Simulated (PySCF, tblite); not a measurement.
# C₄H₁₀BNSi: geometry, infrared bands and NMR shifts

What infrared bands and NMR shifts should C₄H₁₀BNSi (`B1C[SiH2]C2(CC2)N1`) show?

Programs: tblite 0.8.0 and PySCF 2.14.0, with density-fitted response routines of our own. Each step states its level of theory. These are calculated values for one molecule in the gas phase, unless marked as measured. Atoms are numbered from 0 throughout.

## (1) The starting structure

17 atoms, charge 0, multiplicity 1; geometry from: force field or distance geometry start.

Bonds of the start (Å): B0–C1 1.60, C1–Si2 1.83, Si2–C3 1.85, C3–C4 1.52, C4–C5 1.52, C3–N6 1.47, N6–B0 1.54, C5–C3 1.52, B0–H7 1.18, C1–H8 1.11, C1–H9 1.11, Si2–H10 1.48, Si2–H11 1.47, C4–H12 1.11, C4–H13 1.12, C5–H14 1.11, C5–H15 1.10, N6–H16 1.05.

## (2) Relaxing the molecule with GFN2-xTB

The job: settings as JSON, then the geometry in Å.

```
{"job": {"kind": "relax", "xc": "GFN2-xTB", "basis": "xTB"}, "charge": 0, "multiplicity": 1}
B      1.435700    -0.381300     1.307400
C      2.112400     0.335500     0.050000
Si     0.734200     0.541000    -1.129700
C     -0.574200    -0.125200    -0.001000
C     -1.891700    -0.680700    -0.507300
C     -1.848700     0.684000     0.164500
N     -0.073900    -0.683700     1.260200
H      2.080600    -0.700700     2.244900
H      2.540200     1.311600     0.357100
H      2.900100    -0.321700    -0.367800
H      0.491900     1.959900    -1.451800
H      0.890600    -0.323200    -2.308200
H     -2.360900    -1.474200     0.114000
H     -2.013000    -0.629500    -1.619700
H     -2.296800     0.693400     1.185000
H     -1.982000     1.532000    -0.527700
H     -0.151700    -1.725200     1.220200
```

The run is started by

```
> OMP_NUM_THREADS=1 python probes_run.py task.json out
```

One launch serves the whole session: the jobs run in the order shown.

Output:

```text
step      E/eV     max force
  0    -530.63168    3.721
  1    -531.01852    2.448
  2    -531.23927    1.598
  3    -531.33461    1.002
  4    -531.47161    0.847
  5    -531.54051    0.778
  6    -531.61817    0.668
  7    -531.66358    0.521
  8    -531.69399    0.579
  9    -531.72865    0.450
 10    -531.75758    0.434
 11    -531.78771    0.494
 12    -531.80703    0.407
 13    -531.83388    0.448
 14    -531.85005    0.379
 15    -531.86094    0.218
 16    -531.86919    0.267
 17    -531.87961    0.272
 18    -531.88875    0.254
 19    -531.89432    0.165
 20    -531.89748    0.136
 21    -531.90132    0.147
 22    -531.90476    0.152
 23    -531.90712    0.100
 24    -531.90857    0.086
 25    -531.90999    0.118
 26    -531.91148    0.124
 27    -531.91258    0.084
 28    -531.91329    0.065
 29    -531.91404    0.087
 30    -531.91523    0.130
 31    -531.91690    0.151
 32    -531.91856    0.118
 33    -531.91974    0.073
 34    -531.92051    0.071
 35    -531.92115    0.079
 36    -531.92177    0.065
 37    -531.92222    0.054
 38    -531.92258    0.049
 39    -531.92296    0.066
 40    -531.92335    0.067
 41    -531.92363    0.046
 42    -531.92377    0.029
 43    -531.92387    0.028
 44    -531.92397    0.029
 45    -531.92407    0.033
 46    -531.92416    0.028
 47    -531.92424    0.021
 48    -531.92431    0.021
 49    -531.92438    0.021
 50    -531.92445    0.023
 51    -531.92452    0.023
 52    -531.92460    0.023
 53    -531.92473    0.032
 54    -531.92492    0.038
 55    -531.92519    0.048
 56    -531.92546    0.041
 57    -531.92564    0.033
 58    -531.92579    0.034
 59    -531.92597    0.034
 60    -531.92626    0.055
 61    -531.92666    0.066
 62    -531.92711    0.057
 63    -531.92755    0.062
 64    -531.92797    0.058
 65    -531.92834    0.040
 66    -531.92862    0.038
 67    -531.92880    0.028
 68    -531.92894    0.029
 69    -531.92912    0.033
 70    -531.92933    0.034
 71    -531.92955    0.035
 72    -531.92974    0.043
 73    -531.92992    0.059
 74    -531.93013    0.064
 75    -531.93039    0.037
 76    -531.93060    0.033
 77    -531.93073    0.031
 78    -531.93082    0.027
 79    -531.93089    0.022
 80    -531.93094    0.017
 81    -531.93100    0.019
 82    -531.93105    0.021
 83    -531.93109    0.015
 84    -531.93113    0.013
 85    -531.93117    0.014
 86    -531.93119    0.012
 87    -531.93121    0.008
```

Relaxation path: (not every step is listed)

| step | energy from step 0 (eV) | largest force (eV/Å) |
| --- | --- | --- |
| 0 | 0.0000 | 3.7208 |
| 1 | -0.3868 | 2.4482 |
| 2 | -0.6076 | 1.5981 |
| 3 | -0.7029 | 1.0024 |
| 4 | -0.8399 | 0.8474 |
| 5 | -0.9088 | 0.7777 |
| 6 | -0.9865 | 0.6679 |
| 7 | -1.0319 | 0.5215 |
| 8 | -1.0623 | 0.5793 |
| 15 | -1.2293 | 0.2178 |
| 22 | -1.2731 | 0.1520 |
| 29 | -1.2824 | 0.0869 |
| 36 | -1.2901 | 0.0647 |
| 43 | -1.2922 | 0.0281 |
| 50 | -1.2928 | 0.0234 |
| 57 | -1.2940 | 0.0325 |
| 64 | -1.2963 | 0.0579 |
| 71 | -1.2979 | 0.0350 |
| 78 | -1.2991 | 0.0269 |
| 82 | -1.2994 | 0.0210 |
| 83 | -1.2994 | 0.0146 |
| 84 | -1.2995 | 0.0133 |
| 85 | -1.2995 | 0.0137 |
| 86 | -1.2995 | 0.0116 |
| 87 | -1.2995 | 0.0077 |

Close pairs (by a distance rule), those that changed most:

| bond | before (Å) | after (Å) | change (Å) |
| --- | --- | --- | --- |
| B0–N6 | 1.540 | 1.378 | -0.162 |
| C1–Si2 | 1.826 | 1.896 | +0.071 |
| Si2–C3 | 1.852 | 1.901 | +0.049 |
| C4–H13 | 1.120 | 1.080 | -0.040 |
| N6–H16 | 1.045 | 1.010 | -0.035 |
| C5–H14 | 1.115 | 1.082 | -0.033 |
| C4–H12 | 1.112 | 1.082 | -0.030 |
| C3–N6 | 1.467 | 1.438 | -0.030 |

The next job starts from the end point, and lists it.

## (3) Harmonic vibrations with GFN2-xTB

The job: settings as JSON, then the geometry in Å.

```
{"job": {"kind": "ir", "xc": "GFN2-xTB", "basis": "xTB"}, "charge": 0, "multiplicity": 1}
B      1.456257    -0.488139     1.254631
C      2.181717     0.227920     0.023731
Si     0.772525     0.676271    -1.163393
C     -0.575061    -0.048328    -0.034818
C     -1.799523    -0.766326    -0.532946
C     -1.937928     0.564556     0.140336
N      0.086249    -0.572201     1.129349
H      1.999881    -0.916174     2.200550
H      2.739303     1.106434     0.348320
H      2.922728    -0.423682    -0.438995
H      0.550539     2.113845    -1.367287
H      0.787626    -0.015908    -2.458399
H     -2.133536    -1.642639     0.006160
H     -1.963945    -0.826176    -1.598345
H     -2.367576     0.589458     1.132655
H     -2.194965     1.422194    -0.463020
H     -0.531289    -0.989077     1.811560
```

Output:

```text
mode    cm-1     km/mol
  1      58.4      0.02
  2     198.9      1.09
  3     228.3      0.19
  4     266.2      1.07
  5     370.1      8.42
  6     418.8      5.79
  7     476.5     24.70
  8     542.5     41.13
  9     566.3      6.32
 10     580.2     24.42
 11     597.8     21.35
 12     660.7    159.72
 13     699.5      1.66
 14     766.7    105.94
 15     776.6    223.09
 16     784.4    213.63
 17     799.7     22.87
 18     864.0     14.14
 19     881.4     12.33
 20     903.8      2.35
 21     945.8      5.63
 22     982.6      0.69
 23    1007.7     30.06
 24    1028.6     21.62
 25    1057.8      0.73
 26    1077.5     11.36
 27    1146.6     54.50
 28    1149.0      0.01
 29    1212.2     34.10
 30    1261.0     19.84
 31    1349.8     61.89
 32    1440.9      0.00
 33    1445.2    141.33
 34    1468.4      7.10
 35    1482.7      6.01
 36    2212.1    504.84
 37    2222.1    195.32
 38    2615.7    226.96
 39    2976.0     48.47
 40    2997.6     28.40
 41    3060.1     21.75
 42    3066.1     36.08
 43    3080.9     25.56
 44    3093.1     58.09
 45    3422.4      9.57
```

The strongest bands and the atoms that carry them (share of the mass-weighted mode):

| cm⁻¹ | km/mol | atoms |
| --- | --- | --- |
| 661 | 159.7 | H10 39 %, H11 37 % |
| 767 | 105.9 | C1 33 %, H10 19 %, H11 19 %, Si2 12 % |
| 777 | 223.1 | H7 38 %, B0 23 %, C1 11 % |
| 784 | 213.6 | H10 28 %, H11 28 %, Si2 17 %, C1 11 % |
| 1445 | 141.3 | N6 36 %, B0 25 % |
| 2212 | 504.8 | H10 62 %, H11 34 % |
| 2222 | 195.3 | H11 63 %, H10 35 % |
| 2616 | 227.0 | H7 92 % |

## (4) Shielding tensors: PBE0/pcSseg-1

The job, as its differences from that of step 3:

```diff
@@ -1,2 +1,2 @@
-{"job": {"kind": "ir", "xc": "GFN2-xTB", "basis": "xTB"}, "charge": 0, "multiplicity": 1}
+{"job": {"kind": "nmr", "xc": "PBE0", "basis": "pcSseg-1"}, "charge": 0, "multiplicity": 1}
 B      1.456257    -0.488139     1.254631
```

Method: GIAO PBE0/pcSseg-1 NMR shielding, non-relativistic, gas phase.

Output:

```text
coarse grid: 14320 points
cycle   1  E = -527.0034155458  dE =  9.396e-01  |g| = 4.719e-01  |ddm| = 3.675e+00
cycle   2  E = -526.9885993561  dE =  1.482e-02  |g| = 5.330e-01  |ddm| = 9.391e-01
cycle   3  E = -527.0630998026  dE = -7.450e-02  |g| = 5.577e-02  |ddm| = 5.587e-01
cycle   4  E = -527.0636513113  dE = -5.515e-04  |g| = 3.035e-02  |ddm| = 7.900e-02
cycle   5  E = -527.0638517567  dE = -2.004e-04  |g| = 8.157e-03  |ddm| = 2.962e-02
cycle   6  E = -527.0638658475  dE = -1.409e-05  |g| = 2.161e-03  |ddm| = 7.856e-03
cycle   7  E = -527.0638668915  dE = -1.044e-06  |g| = 4.725e-04  |ddm| = 1.958e-03
final grid: 132680 points
cycle   8  E = -527.1013755715  dE = -3.865e-05  |g| = 8.398e-03  |ddm| = 3.250e-02
cycle   9  E = -527.1013640382  dE =  1.153e-05  |g| = 1.094e-02  |ddm| = 1.768e-02
cycle  10  E = -527.1013934217  dE = -2.938e-05  |g| = 1.178e-03  |ddm| = 1.020e-02
cycle  11  E = -527.1013937325  dE = -3.108e-07  |g| = 2.875e-04  |ddm| = 1.152e-03
cycle  12  E = -527.1013937498  dE = -1.737e-08  |g| = 7.266e-05  |ddm| = 2.628e-04
cycle  13  E = -527.1013937510  dE = -1.174e-09  |g| = 1.793e-05  |ddm| = 7.076e-05
cycle  14  E = -527.1013937511  dE = -6.298e-11  |g| = 5.614e-06  |ddm| = 1.878e-05
converged SCF energy = -527.1013937511

GIAO shielding tensors (ppm)
atom      isotropic    diamagn.    paramagn.     s11        s22        s33       span
  0 B       60.380     195.688    -135.308     30.073     43.314    107.753     77.680
  1 C      185.699     256.765     -71.066    177.409    178.612    201.076     23.667
  2 Si     371.370     881.667    -510.297    337.451    347.991    428.668     91.218
  3 C      156.024     248.875     -92.851    121.933    124.059    222.079    100.147
  4 C      170.635     252.371     -81.736    134.514    174.773    202.618     68.104
  5 C      170.580     252.368     -81.787    134.454    174.807    202.481     68.027
  6 N      102.200     319.142    -216.942     10.245    144.094    152.262    142.017
  7 H       26.606      30.004      -3.397     25.529     26.359     27.931      2.402
  8 H       31.128      30.257       0.870     26.148     28.138     39.097     12.949
  9 H       31.122      30.221       0.901     26.152     28.116     39.097     12.945
 10 H       27.428      30.027      -2.599     23.552     25.962     32.770      9.218
 11 H       27.427      30.008      -2.581     23.560     25.941     32.780      9.220
 12 H       31.038      31.621      -0.583     25.770     28.297     39.048     13.277
 13 H       30.986      31.329      -0.343     24.820     27.992     40.145     15.325
 14 H       31.025      31.613      -0.588     25.773     28.279     39.023     13.250
 15 H       31.005      31.358      -0.353     24.831     28.024     40.161     15.330
 16 H       27.875      33.158      -5.283     22.096     28.850     32.680     10.585
```

It took 47 s on 1 thread of Arm Neoverse N1, shared host; peak memory 0.8 GiB.

Shifts follow as δ = σ(reference) − σ, with reference shieldings (ppm) from runs at the same level and on the same kind of geometry: ¹H TMS 31.72, ¹³C TMS 186.9, ²⁹Si TMS 349.2, ¹⁵N NH3 267.7, ¹¹B BF3·OEt2 100.1. The references are single molecules in the gas phase, so shifts against H2O, NH3, PH3, H3PO4 or CFCl3 are not on the usual liquid scales and can be off by tens of ppm. Atoms listed in one row are averaged.

| atoms | environment | σ (ppm) | δ (ppm) | δ scaled to CDCl3 |
| --- | --- | --- | --- | --- |
| C3 | three-membered-ring carbon | 156.0 | 30.9 | 28.2 |
| C4, C5 | three-membered-ring carbon | 170.6 | 16.3 | 14.0 |
| C1 | sp3 CH2 bonded to B and Si | 185.7 | 1.2 | -0.7 |
| H7 | hydrogen on a boron bonded to C, N, in a 5-membered ring | 26.61 | 5.11 | – |
| H10, H11 | hydrogen on a silicon bonded to 2 C, in a 5-membered ring | 27.43 | 4.29 | – |
| H16 | hydrogen on a nitrogen bonded to C, B, in a 5-membered ring | 27.88 | 3.84 | – |
| H13, H15 | hydrogen on a three-membered-ring carbon | 31.00 | 0.72 | 0.79 |
| H12, H14 | hydrogen on a three-membered-ring carbon | 31.03 | 0.69 | 0.75 |
| H8, H9 | hydrogen on an sp3 CH2 bonded to B and Si | 31.12 | 0.59 | 0.66 |
| B0 | boron bonded to C, N, H, in a 5-membered ring | 60.4 | 39.7 | – |
| Si2 | silicon bonded to 2 C, 2 H, in a 5-membered ring | 371.4 | -22.2 | – |
| N6 | nitrogen bonded to C, B, H, in a 5-membered ring | 102.2 | 165.5 | – |

The scaled column applies a straight-line fit of computed shieldings to shifts measured in CDCl3 (root-mean-square error 0.16 ppm for H, 1.9 ppm for C).

Charges from the same density, by scheme (e):

| atoms | Mulliken | IAO | Hirshfeld | ESP fit |
| --- | --- | --- | --- | --- |
| B0 | 0.34 | 0.10 | 0.12 | 0.48 |
| C1 | -0.77 | -0.69 | -0.23 | -0.62 |
| Si2 | 0.71 | 0.75 | 0.34 | 0.58 |
| C3 | -0.40 | -0.15 | -0.04 | 0.24 |
| C4, C5 | -0.16 | -0.30 | -0.10 | -0.33 |
| N6 | -0.40 | -0.34 | -0.16 | -0.78 |

Mayer bond orders: B0–C1 0.93, C1–Si2 0.97, Si2–C3 0.81, C3–C4 0.93, C4–C5 0.96, C3–N6 0.97, N6–B0 1.35, C5–C3 0.93.

Ring of atoms B0, C1, Si2, C3, N6: NICS(0) -2.1, NICS(1) -1.8, NICS(1)zz -0.5 ppm (means of both faces).

Ring of atoms C3, C4, C5: NICS(0) -42.0, NICS(1) -7.9, NICS(1)zz -21.2 ppm (means of both faces).

In rings of three or four atoms NICS is ruled by the nearby σ bonds, so it says little on aromaticity.

## (5) Results

| quantity | value |
| --- | --- |
| strongest single infrared mode (GFN2-xTB) | 2212 cm⁻¹, 505 km/mol |
| zero-point energy (GFN2-xTB) | 83.3 kcal/mol |
| ¹³C shifts against TMS (PBE0/pcSseg-1, means over atoms taken as alike) | 30.9, 16.3, 1.2 ppm |
| ¹H shifts against TMS (PBE0/pcSseg-1, means over atoms taken as alike) | 5.11, 4.29, 3.84, 0.72, 0.69, 0.59 ppm |
| ¹¹B shifts against BF3·OEt2 (PBE0/pcSseg-1) | 39.7 ppm |
| ²⁹Si shifts against TMS (PBE0/pcSseg-1) | -22.2 ppm |
| ¹⁵N shifts against NH3 (PBE0/pcSseg-1) | 165.5 ppm |

Relaxing lowered the energy by 1.300 eV in 87 steps; the close pair that moved most is B0–N6, from 1.540 to 1.378 Å. All 45 modes are real, so the xTB geometry is a minimum. The strongest single mode, at 2212 cm⁻¹, moves mainly H10 and H11. Unscaled tight-binding wavenumbers are off by several per cent, some by more. Its intensities can rank the bands wrongly. At PBE0/pcSseg-1: The largest span, 142 ppm, is at N6, where the paramagnetic term is -217 ppm.
